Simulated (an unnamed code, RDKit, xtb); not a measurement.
**C2H9NOSi3: which of the isomers drawn lies lowest?**

A sample of isomers of C2H9NOSi3 is drawn. Aim: find which of them has the lowest free energy at 298.15 K, then its properties. The sample is small against all isomers, and the most stable one of this formula need not be in it.

Plan: many cheap relaxations first (GFN2-xTB), then density-functional screening, relaxation at B3LYP/def2-SVP, vibrations (at GFN2-xTB) and a final energy. The numbers are computed, not measured.

## Step 1: Possible bonding patterns

Isomers were taken from a list of plausible structures; this is a sample, not all of them. That gives 14 candidates.

| label | SMILES | spin |
| --- | --- | --- |
| c301 | N#C[SiH2][SiH2]OC[SiH3] | singlet |
| c341 | C#C[Si@@H](O[SiH3])[SiH2]N | singlet |
| c345 | N#C[Si@@H](C[SiH3])O[SiH3] | singlet |
| c501 | N#CCO[SiH2][SiH2][SiH3] | singlet |
| c623 | N#C[SiH2]C[SiH2]O[SiH3] | singlet |
| c674 | N#CC[SiH2][SiH2]O[SiH3] | singlet |
| c681 | CO[SiH2][SiH2][SiH2]C#N | singlet |
| c701 | C[Si@@H](O[SiH3])[SiH2]C#N | singlet |
| c708 | NC(=O)[Si@H]1C[SiH2][SiH2]1 | singlet |
| c717 | O=CN1C[Si@@H]([SiH3])[SiH2]1 | singlet |
| c844 | N#C[C@H]([SiH3])[SiH2]O[SiH3] | singlet |
| c929 | N#C[C@H]([SiH3])O[SiH2][SiH3] | singlet |
| c944 | O=CN1[SiH2]C[SiH2][SiH2]1 | singlet |
| c964 | N[Si@@H](C#C[SiH3])O[SiH3] | singlet |

Candidates are built by distance geometry, with a force field where one applies, in up to four conformers (letters a to d).

## Step 2: Cheap relaxation of all starts

All 45 starts are relaxed the same way. One of them, c345b (taken from a list of plausible isomers, embedded by distance geometry and MMFF94), in full:

The input, start.xyz:

```xyz
16
c345b
C     -1.997527     1.569449     0.789079
C     -1.545594     0.322299    -2.069258
N     -2.033839     2.521087     1.406841
O     -0.714310    -1.152130     0.345977
Si    -1.867020    -0.026927    -0.256855
Si     0.092726     1.122766    -2.225954
Si    -0.381119    -1.836919     1.795237
H     -3.180891    -0.705485    -0.216029
H     -1.573151    -0.638326    -2.629907
H     -2.358481     0.987620    -2.495871
H      1.185834     0.224859    -1.736143
H      0.118887     2.446441    -1.496608
H      0.339027     1.412939    -3.655687
H      0.646418    -2.928795     1.589696
H     -1.557474    -2.370953     2.457680
H      0.244108    -0.744993     2.626254
```

Launch:

```sh
xtb start.xyz --gfn 2 --opt
```

Output, cut to the lines that bear on the results:

```text
* xtb version 6.7.1
[...]
          :  # basis functions                  55          :
[...]
          :  # electrons                        40          :
[...]
          :  Hamiltonian                  GFN2-xTB          :
[...]
          :  net charge                          0          :
          :  unpaired electrons                  0          :
[...]
   *** convergence criteria satisfied after 14 iterations ***
[...]
   *** GEOMETRY OPTIMIZATION CONVERGED AFTER 33 ITERATIONS ***
[...]
   *** convergence criteria satisfied after 3 iterations ***
[...]
         ::                     SUMMARY                     ::
         :::::::::::::::::::::::::::::::::::::::::::::::::::::
         :: total energy             -21.101483412590 Eh    ::
         :: gradient norm              0.000481231528 Eh/a0 ::
         :: HOMO-LUMO gap              4.257158577213 eV    ::
         ::.................................................::
         :: SCC energy               -21.368277806563 Eh    ::
         :: -> isotropic ES            0.066976003474 Eh    ::
         :: -> anisotropic ES          0.003554527975 Eh    ::
         :: -> anisotropic XC          0.020361829937 Eh    ::
         :: -> dispersion             -0.013994381755 Eh    ::
         :: repulsion energy           0.266794393973 Eh    ::
         :: add. restraining           0.000000000000 Eh    ::
         :: total charge              -0.000000000000 e     ::
         :::::::::::::::::::::::::::::::::::::::::::::::::::::
[...]
        20        2.0000           -0.3996390             -10.8747 (HOMO)
        21                         -0.2431913              -6.6176 (LUMO)
[...]
     #   Z          covCN         q      C6AA      α(0)
     1   6          1.789    -0.003    31.301     9.043
     2   6          3.599    -0.253    26.345     7.426
     3   7          0.911    -0.207    25.499     7.303
     4   8          1.540    -0.453    21.981     6.325
     5  14          3.549     0.544    97.993    19.070
     6  14          3.675     0.459    98.333    19.001
     7  14          3.584     0.522    97.792    19.008
     8   1          0.919    -0.072     4.677     3.382
     9   1          0.925     0.019     2.746     2.591
    10   1          0.925     0.017     2.786     2.610
    11   1          0.918    -0.105     5.727     3.743
    12   1          0.918    -0.098     5.503     3.669
    13   1          0.917    -0.101     5.584     3.696
    14   1          0.919    -0.095     5.382     3.628
[...]
     #   Z sym  total        # sym  WBO       # sym  WBO       # sym  WBO
 ---------------------------------------------------------------------------
     1   6      3.873 --     3      2.937     5      0.831
     2   6      3.967 --    10      0.985     9      0.981     5      0.906
                             6      0.897
     3   7      3.023 --     1      2.937
     4   8      2.341 --     5      1.115     7      1.053
     5  14      3.865 --     4      1.115     2      0.906     8      0.870
                             1      0.831
     6  14      3.620 --    12      0.898     2      0.897    11      0.894
                            13      0.892
     7  14      3.794 --     4      1.053    15      0.895    16      0.894
                            14      0.892
     8   1      0.994 --     5      0.870
     9   1      1.000 --     2      0.981
[...]
molecular dipole:
                 x           y           z       tot (Debye)
 q only:        0.461      -0.772      -0.450
   full:        0.224      -1.174      -0.732       3.563
molecular quadrupole (traceless):
[...]
          | TOTAL ENERGY              -21.101483412590 Eh   |
          | GRADIENT NORM               0.000481231528 Eh/α |
          | HOMO-LUMO GAP               4.257158577213 eV   |
           -------------------------------------------------
[...]
```

## Step 3: What the search left

45 of the 45 relaxations converged; 2 ended on a minimum already found. 43 distinct structures remain, the lowest 22 here:

| label | start | SMILES after | spin | energy (kcal/mol) |
| --- | --- | --- | --- | --- |
| c844b | drawn | N#C[C@H]([SiH3])[SiH2]O[SiH3] | singlet | 0.0 |
| c844a | drawn | N#C[C@H]([SiH3])[SiH2]O[SiH3] | singlet | 0.9 |
| c844c | drawn | N#C[C@H]([SiH3])[SiH2]O[SiH3] | singlet | 0.9 |
| c674b | drawn | N#CC[SiH2][SiH2]O[SiH3] | singlet | 8.1 |
| c674a | drawn | N#CC[SiH2][SiH2]O[SiH3] | singlet | 8.3 |
| c674c | drawn | N#CC[SiH2][SiH2]O[SiH3] | singlet | 8.4 |
| c674d | drawn | N#CC[SiH2][SiH2]O[SiH3] | singlet | 9.4 |
| c964b | drawn | N[Si@@H](C#C[SiH3])O[SiH3] | singlet | 12.7 |
| c964a | drawn | N[Si@@H](C#C[SiH3])O[SiH3] | singlet | 13.3 |
| c623b | drawn | N#C[SiH2]C[SiH2]O[SiH3] | singlet | 13.3 |
| c623a | drawn | N#C[SiH2]C[SiH2]O[SiH3] | singlet | 13.3 |
| c623c | drawn | N#C[SiH2]C[SiH2]O[SiH3] | singlet | 13.4 |
| c623d | drawn | N#C[SiH2]C[SiH2]O[SiH3] | singlet | 14.8 |
| c345b | drawn | N#C[Si@@H](C[SiH3])O[SiH3] | singlet | 14.8 |
| c345d | drawn | N#C[Si@@H](C[SiH3])O[SiH3] | singlet | 15.0 |
| c345c | drawn | N#C[Si@@H](C[SiH3])O[SiH3] | singlet | 15.2 |
| c345a | drawn | N#C[Si@@H](C[SiH3])O[SiH3] | singlet | 16.0 |
| c701d | drawn | C[Si@@H](O[SiH3])[SiH2]C#N | singlet | 18.9 |
| c701a | drawn | C[Si@@H](O[SiH3])[SiH2]C#N | singlet | 18.9 |
| c701c | drawn | C[Si@@H](O[SiH3])[SiH2]C#N | singlet | 19.4 |
| c701b | drawn | C[Si@@H](O[SiH3])[SiH2]C#N | singlet | 19.4 |
| c944b | drawn | O=CN1[SiH2]C[SiH2][SiH2]1 | singlet | 21.9 |

## Step 4: Single points on the low minima

A choice of the minima (the low ones first, few conformers of a pattern, up to a cap) and the lowest that fell apart get a single point at r2SCAN-D4/def2-SVP on the tight-binding geometry, and one at HF/STO-3G for comparison. The lowest singlets are also tried as triplets at the same geometry (label ending in t). Within 30 kcal/mol but not screened, among others: c844c, c674c, c674d, c623c, c623d, c345c, c345a, c701c, c701b, c341d and 1 more. The first, c844b:

The input, input.yaml:

```yaml
crystal:
  periodic: [false, false, false]
  atoms:
    - {symbol: C, position_ang: [-1.891444, -0.317227, 2.213350]}
    - {symbol: C, position_ang: [-0.722524, -0.667400, 1.487322]}
    - {symbol: N, position_ang: [-2.838037, -0.007461, 2.781281]}
    - {symbol: O, position_ang: [0.181689, -1.125008, -1.188960]}
    - {symbol: Si, position_ang: [0.702248, 0.515477, 1.982547]}
    - {symbol: Si, position_ang: [-1.139573, -0.669923, -0.380908]}
    - {symbol: Si, position_ang: [1.698835, -1.235695, -1.754937]}
    - {symbol: H, position_ang: [-0.438592, -1.683239, 1.778784]}
    - {symbol: H, position_ang: [0.365158, 1.879014, 1.574646]}
    - {symbol: H, position_ang: [0.865105, 0.450556, 3.436925]}
    - {symbol: H, position_ang: [1.922123, 0.051033, 1.319965]}
    - {symbol: H, position_ang: [-2.139654, -1.688567, -0.686595]}
    - {symbol: H, position_ang: [-1.507904, 0.673134, -0.819907]}
    - {symbol: H, position_ang: [2.285409, 0.103375, -1.734689]}
    - {symbol: H, position_ang: [1.551530, -1.767831, -3.105876]}
    - {symbol: H, position_ang: [2.410253, -2.150399, -0.862134]}
basis:
  gaussian:
    orbitals: def2-SVP
hamiltonian:
  xc: {name: r2SCAN}
  dispersion: d4
scf:
  lower_state_search: "off"
```

Launch:

```sh
dft run input.yaml --threads 4 --pin off --max-ram 7830MiB --events-out events.jsonl --progress --plain --runs-dir runs
```

Output, cut to the lines that bear on the results:

```text
Warning: RAYON_NUM_THREADS=4 ignored (pool sized by the plan → 4); use --threads N
Functional definition: r2SCAN
  name "r2SCAN"
[...]
1741 factors; their error is unknown
[...]
mean field -29374.63222478 eV, -1079.4978234199 hartree, gradient 2.8e-6 eV, S^2 0.000000; 0 other end points of the search recorded, 0 dependent functions left out
reference -29374.63223771 eV, -1079.4978238950 hartree; 39, 39 occupied and 116, 116 virtual orbitals, 1741 factors
Total energy: -29374.75521249 eV, -1079.5023431349 hartree
Checks for a lower state left out: stability, starts, cluster_reference, orbital_swaps, neighbouring_geometries, increment
```

Run time: 2.8 s. Hardware: 4 threads of Arm Neoverse V1, shared host; peak memory 0.22 GiB.

Relative energies in kcal/mol, each column from its lowest structure that stays in one piece:

| label | SMILES | spin | GFN2-xTB | HF/STO-3G | r2SCAN-D4/def2-SVP |
| --- | --- | --- | --- | --- | --- |
| c345b | N#C[Si@@H](C[SiH3])O[SiH3] | singlet | 14.8 | 6.0 | 0.0 |
| c345d | N#C[Si@@H](C[SiH3])O[SiH3] | singlet | 15.0 | 6.2 | 0.2 |
| c623a | N#C[SiH2]C[SiH2]O[SiH3] | singlet | 13.3 | 10.0 | 0.6 |
| c944a | O=CN1[SiH2]C[SiH2][SiH2]1 | singlet | 22.7 | 0.0 | 1.5 |
| c944b | O=CN1[SiH2]C[SiH2][SiH2]1 | singlet | 21.9 | 1.0 | 2.0 |
| c623b | N#C[SiH2]C[SiH2]O[SiH3] | singlet | 13.3 | 9.3 | 2.0 |
| c701d | C[Si@@H](O[SiH3])[SiH2]C#N | singlet | 18.9 | 6.6 | 4.8 |
| c701a | C[Si@@H](O[SiH3])[SiH2]C#N | singlet | 18.9 | 7.5 | 4.9 |
| c964a | N[Si@@H](C#C[SiH3])O[SiH3] | singlet | 13.3 | 42.8 | 11.3 |
| c844a | N#C[C@H]([SiH3])[SiH2]O[SiH3] | singlet | 0.9 | 24.2 | 12.0 |
| c844b | N#C[C@H]([SiH3])[SiH2]O[SiH3] | singlet | 0.0 | 26.2 | 12.3 |
| c964b | N[Si@@H](C#C[SiH3])O[SiH3] | singlet | 12.7 | 43.1 | 12.9 |
| c674a | N#CC[SiH2][SiH2]O[SiH3] | singlet | 8.3 | 28.7 | 17.6 |
| c674b | N#CC[SiH2][SiH2]O[SiH3] | singlet | 8.1 | 29.3 | 18.7 |
| c341b | C#C[Si@@H](O[SiH3])[SiH2]N | singlet | 24.2 | 61.4 | 31.3 |
| c341a | C#C[Si@@H](O[SiH3])[SiH2]N | singlet | 24.6 | 62.4 | 31.5 |
| c345bt | N#C[Si@@H](C[SiH3])O[SiH3] | triplet | – | – | 139.5 |
| c623at | N#C[SiH2]C[SiH2]O[SiH3] | triplet | – | – | 140.8 |

Measured from c345b, GFN2-xTB misplaces c844b by 27 kcal/mol against r2SCAN-D4/def2-SVP, so minima dropped on its energies alone could hide the lowest isomer.

## Step 5: Third filter: density-functional geometries

6 candidates are relaxed at B3LYP/def2-SVP (chosen among the lowest in one piece, one conformer a pattern). The first, c345b:

The input, input.yaml:

```yaml
crystal:
  periodic: [false, false, false]
  atoms:
    - symbol: C
      position_ang: [-2.328000, 1.673980, 0.650927]
    - symbol: C
      position_ang: [-1.505042, 0.241104, -1.897193]
    - symbol: N
      position_ang: [-2.338590, 2.699122, 1.161540]
    - symbol: O
      position_ang: [-1.475655, -1.005470, 0.735599]
    - symbol: Si
      position_ang: [-2.315810, 0.006343, -0.203609]
    - symbol: Si
      position_ang: [0.276792, 0.916548, -1.857003]
    - symbol: Si
      position_ang: [-0.181437, -1.679664, 1.450903]
    - symbol: H
      position_ang: [-3.678254, -0.522805, -0.201272]
    - symbol: H
      position_ang: [-1.506704, -0.715517, -2.420732]
    - symbol: H
      position_ang: [-2.123291, 0.913141, -2.492427]
    - symbol: H
      position_ang: [1.154356, -0.033667, -1.167841]
    - symbol: H
      position_ang: [0.298543, 2.213092, -1.179037]
    - symbol: H
      position_ang: [0.735531, 1.077402, -3.241848]
    - symbol: H
      position_ang: [0.453960, -2.530581, 0.445647]
    - symbol: H
      position_ang: [-0.752489, -2.444715, 2.553922]
    - symbol: H
      position_ang: [0.703685, -0.605381, 1.890875]
basis:
  gaussian: {orbitals: def2-SVP}
scf: {lower_state_search: off}
hamiltonian: {xc: {name: B3LYP}}
relax: {f_tol: 0.006}
```

Launch:

```sh
dft run input.yaml --threads 4 --pin off --max-ram 7830MiB --events-out events.jsonl --progress --plain --runs-dir runs
```

Output, cut to the lines that bear on the results:

```text
Warning: RAYON_NUM_THREADS=4 ignored (pool sized by the plan → 4); use --threads N
[...]
Functional definition: B3LYP
  name "B3LYP"
[...]
1630 factors; integrals over basis functions are off by at most 5.7e-4 eV
[...]
mean field -29382.29051606 eV, -1079.7792604334 hartree, gradient 5.3e-6 eV, S^2 0.000000; 0 other end points of the search recorded, 0 dependent functions left out
[...]
reference -29382.29085182 eV, -1079.7792727724 hartree; 39, 39 occupied and 116, 116 virtual orbitals, 1630 factors
relax step   1: F+E_penalty+E_count = -29382.29051606 eV  Δ(F+E_penalty+E_count) = +0.000e0 eV  max|allowed force component| = 1.853e0 eV/Å  Δτ_max = 0.0000 Å  (15 SCF iters, accepted)
[...]
relax step   9: F+E_penalty+E_count = -29382.49968740 eV  Δ(F+E_penalty+E_count) = -5.222e-4 eV  max|allowed force component| = 6.099e-2 eV/Å  Δτ_max = 0.0271 Å  (23 SCF iters, accepted)
[...]
Atom 7 at    -3.381515    -0.677932    -0.138993 Å, force     0.000117     0.000298     0.000021 eV/Å
Atom 8 at    -1.753092    -0.502500    -2.606876 Å, force     0.000543     0.001116     0.000575 eV/Å
Atom 9 at    -2.241936     1.180488    -2.355221 Å, force     0.000396    -0.001035     0.000779 eV/Å
Atom 10 at     1.163981    -0.194338    -2.032926 Å, force    -0.000270     0.000851    -0.000548 eV/Å
Atom 11 at     0.583081     2.065036    -1.356591 Å, force    -0.000346    -0.000185    -0.000741 eV/Å
Atom 12 at     0.387236     1.402182    -3.683140 Å, force     0.000043    -0.000358     0.000443 eV/Å
Atom 13 at     0.940001    -2.477914     1.335712 Å, force     0.000576    -0.000215     0.000130 eV/Å
Atom 14 at    -1.267063    -2.701373     2.338288 Å, force     0.000421     0.000593     0.000155 eV/Å
Atom 15 at     0.126273    -0.781234     2.885095 Å, force    -0.000367    -0.000407     0.000147 eV/Å
Dipole moment:     0.025060    -0.608435    -0.383429 e Å
Checks for a lower state left out: stability, starts, cluster_reference, orbital_swaps, neighbouring_geometries, increment
```

It took 1.8 min on 4 threads of Arm Neoverse V1, shared host; peak memory 0.43 GiB.

Energy change by step (eV): 0.0000, -0.1823, -0.1996, -0.2018, -0.2027, -0.2053, -0.2073, -0.2086, -0.2092, -0.2098, -0.2107, -0.2116, -0.2133, -0.2151, -0.2166, -0.2186, -0.2200, -0.2218, -0.2228, -0.2238, -0.2237, -0.2255, -0.2267, -0.2278, -0.2281, -0.2283, -0.2287, -0.2290, -0.2290, -0.2291.

After the run. Bond lengths: C1–N3 1.161 Å, C1–Si5 1.876 Å, C2–Si5 1.863 Å, O4–Si5 1.648 Å, C2–Si6 1.900 Å, O4–Si7 1.669 Å, Si5–H8 1.486 Å, C2–H9 1.105 Å, C2–H10 1.105 Å, Si6–H11 1.490 Å, Si6–H12 1.491 Å, Si6–H13 1.492 Å, Si7–H14 1.487 Å, Si7–H15 1.491 Å, Si7–H16 1.489 Å. Some angles: N3–C1–Si5 179.7°, C1–Si5–C2 108.4°, C1–Si5–O4 107.9°, C2–Si5–O4 110.7°, Si5–C2–Si6 117.1°, Si5–O4–Si7 153.4°, C1–Si5–H8 105.8°, C2–Si5–H8 113.1°, O4–Si5–H8 110.5°, Si5–C2–H9 108.2°.

## Step 6: After refinement

| label | spin | r2SCAN-D4/def2-SVP (kcal/mol) | B3LYP/def2-SVP, relaxed (kcal/mol) | time |
| --- | --- | --- | --- | --- |
| c345b | singlet | 0.0 | 0.0 | 1.8 min |
| c623a | singlet | 0.6 | 1.1 | 1.7 min |
| c701d | singlet | 4.8 | 2.7 | 2.2 min |
| c944a | singlet | 1.5 | 9.6 | 40 s |
| c964a | singlet | 11.3 | 11.0 | 41 s |
| c844a | singlet | 12.0 | 11.9 | 70 s |

c345b: Bond lengths: C1–N3 1.161 Å, C1–Si5 1.876 Å, C2–Si5 1.863 Å, O4–Si5 1.648 Å, C2–Si6 1.900 Å, O4–Si7 1.669 Å, Si5–H8 1.486 Å, C2–H9 1.105 Å, C2–H10 1.105 Å, Si6–H11 1.490 Å, Si6–H12 1.491 Å, Si6–H13 1.492 Å, Si7–H14 1.487 Å, Si7–H15 1.491 Å, Si7–H16 1.489 Å. Some angles: N3–C1–Si5 179.7°, C1–Si5–C2 108.4°, C1–Si5–O4 107.9°, C2–Si5–O4 110.7°, Si5–C2–Si6 117.1°, Si5–O4–Si7 153.4°, C1–Si5–H8 105.8°, C2–Si5–H8 113.1°, O4–Si5–H8 110.5°, Si5–C2–H9 108.2°.

c623a: Bond lengths: C1–N3 1.161 Å, C1–Si5 1.871 Å, C2–Si5 1.877 Å, C2–Si6 1.888 Å, O4–Si6 1.650 Å, O4–Si7 1.663 Å, Si5–H8 1.488 Å, Si5–H9 1.488 Å, C2–H10 1.104 Å, C2–H11 1.106 Å, Si6–H12 1.494 Å, Si6–H13 1.491 Å, Si7–H14 1.490 Å, Si7–H15 1.485 Å, Si7–H16 1.493 Å. Some angles: N3–C1–Si5 178.8°, C1–Si5–C2 109.8°, Si5–C2–Si6 117.7°, C2–Si6–O4 109.2°, Si6–O4–Si7 159.0°, C1–Si5–H8 106.2°, C1–Si5–H9 106.2°, C2–Si5–H8 112.7°, C2–Si5–H9 111.8°, Si5–C2–H10 108.8°.

c701d: Bond lengths: C2–N3 1.162 Å, C1–Si5 1.875 Å, O4–Si5 1.665 Å, O4–Si6 1.661 Å, C2–Si7 1.869 Å, Si5–Si7 2.369 Å, C1–H8 1.103 Å, C1–H9 1.102 Å, C1–H10 1.101 Å, Si5–H11 1.495 Å, Si6–H12 1.493 Å, Si6–H13 1.491 Å, Si6–H14 1.489 Å, Si7–H15 1.490 Å, Si7–H16 1.491 Å. Some angles: N3–C2–Si7 176.8°, C1–Si5–O4 110.4°, C1–Si5–Si7 110.9°, O4–Si5–Si7 106.9°, Si5–O4–Si6 153.4°, C2–Si7–Si5 108.1°, C1–Si5–H11 110.6°, O4–Si5–H11 109.7°, Si7–Si5–H11 108.3°, Si5–C1–H8 110.4°.

c944a: Bond lengths: C1–N3 1.380 Å, C1–O4 1.213 Å, C2–Si5 1.884 Å, N3–Si5 1.790 Å, C2–Si6 1.911 Å, N3–Si7 1.810 Å, Si6–Si7 2.364 Å, C1–H8 1.117 Å, Si5–H9 1.491 Å, Si5–H10 1.493 Å, C2–H11 1.104 Å, C2–H12 1.102 Å, Si6–H13 1.494 Å, Si6–H14 1.493 Å, Si7–H15 1.488 Å, Si7–H16 1.489 Å. Some angles: C1–N3–Si5 123.5°, C1–N3–Si7 115.5°, Si5–N3–Si7 121.1°, N3–C1–O4 123.7°, C2–Si5–N3 104.4°, Si5–C2–Si6 109.0°, C2–Si6–Si7 98.9°, N3–Si7–Si6 95.9°, N3–C1–H8 114.6°, O4–C1–H8 121.7°.

## Step 7: Vibrations and thermal terms

The lowest few in one piece go on as finalists (c844a drops out). In this search the thermal terms come from GFN2-xTB at its own nearest minimum. The first, c345b:

The input, start.xyz:

```xyz
16
c345b
C     -2.236802     1.605397     0.711976
C     -1.563868     0.390566    -1.984624
N     -2.353507     2.602069     1.296547
O     -0.898088    -0.906707     0.512972
Si    -2.059489    -0.005678    -0.232817
Si     0.231005     0.942701    -2.272246
Si    -0.258623    -1.737832     1.811297
H     -3.381515    -0.677932    -0.138993
H     -1.753092    -0.502500    -2.606876
H     -2.241936     1.180488    -2.355221
H      1.163981    -0.194338    -2.032926
H      0.583081     2.065036    -1.356591
H      0.387236     1.402182    -3.683140
H      0.940001    -2.477914     1.335712
H     -1.267063    -2.701373     2.338288
H      0.126273    -0.781234     2.885095
```

Launch:

```sh
xtb start.xyz --gfn 2 --ohess tight
```

Output, cut to the lines that bear on the results:

```text
* xtb version 6.7.1
[...]
          :  # basis functions                  55          :
[...]
          :  # electrons                        40          :
[...]
          :  Hamiltonian                  GFN2-xTB          :
[...]
          :  net charge                          0          :
          :  unpaired electrons                  0          :
[...]
   *** convergence criteria satisfied after 14 iterations ***
[...]
   *** GEOMETRY OPTIMIZATION CONVERGED AFTER 53 ITERATIONS ***
[...]
   *** convergence criteria satisfied after 3 iterations ***
[...]
         ::                     SUMMARY                     ::
         :::::::::::::::::::::::::::::::::::::::::::::::::::::
         :: total energy             -21.101503849442 Eh    ::
         :: gradient norm              0.000237067344 Eh/a0 ::
         :: HOMO-LUMO gap              4.255638870898 eV    ::
         ::.................................................::
         :: SCC energy               -21.368029896330 Eh    ::
         :: -> isotropic ES            0.066917890669 Eh    ::
         :: -> anisotropic ES          0.003574253565 Eh    ::
         :: -> anisotropic XC          0.020409903329 Eh    ::
         :: -> dispersion             -0.013964286538 Eh    ::
         :: repulsion energy           0.266526046888 Eh    ::
         :: add. restraining           0.000000000000 Eh    ::
         :: total charge               0.000000000000 e     ::
         :::::::::::::::::::::::::::::::::::::::::::::::::::::
[...]
        20        2.0000           -0.3996095             -10.8739 (HOMO)
        21                         -0.2432175              -6.6183 (LUMO)
[...]
molecular dipole:
                 x           y           z       tot (Debye)
 q only:        0.465      -0.787      -0.459
   full:        0.232      -1.181      -0.741       3.592
molecular quadrupole (traceless):
[...]
          | TOTAL ENERGY              -21.101503849442 Eh   |
          | TOTAL ENTHALPY            -20.992207649003 Eh   |
          | TOTAL FREE ENERGY         -21.044247133359 Eh   |
          | GRADIENT NORM               0.000237052955 Eh/α |
[...]
```

## Step 8: Thermal terms of the finalists

As xtb prints them, at 298.15 K, with its own treatment of low modes:

| label | SMILES | spin | lowest mode (cm⁻¹) | zero-point (kcal/mol) | G − E (kcal/mol) |
| --- | --- | --- | --- | --- | --- |
| c345b | N#C[Si@@H](C[SiH3])O[SiH3] | singlet | 36 | 60.2 | 35.9 |
| c623a | N#C[SiH2]C[SiH2]O[SiH3] | singlet | 11 | 60.2 | 35.8 |
| c701d | C[Si@@H](O[SiH3])[SiH2]C#N | singlet | 7 | 61.3 | 36.0 |
| c944a | O=CN1[SiH2]C[SiH2][SiH2]1 | singlet | 63 | 63.5 | 41.5 |
| c964a | N[Si@@H](C#C[SiH3])O[SiH3] | singlet | 16i | 59.5 | 33.8 |

c964a keeps an imaginary mode, a small one that points to a nearly free motion; the harmonic terms are rough for it.

(Part 1 of 2 ends here.)
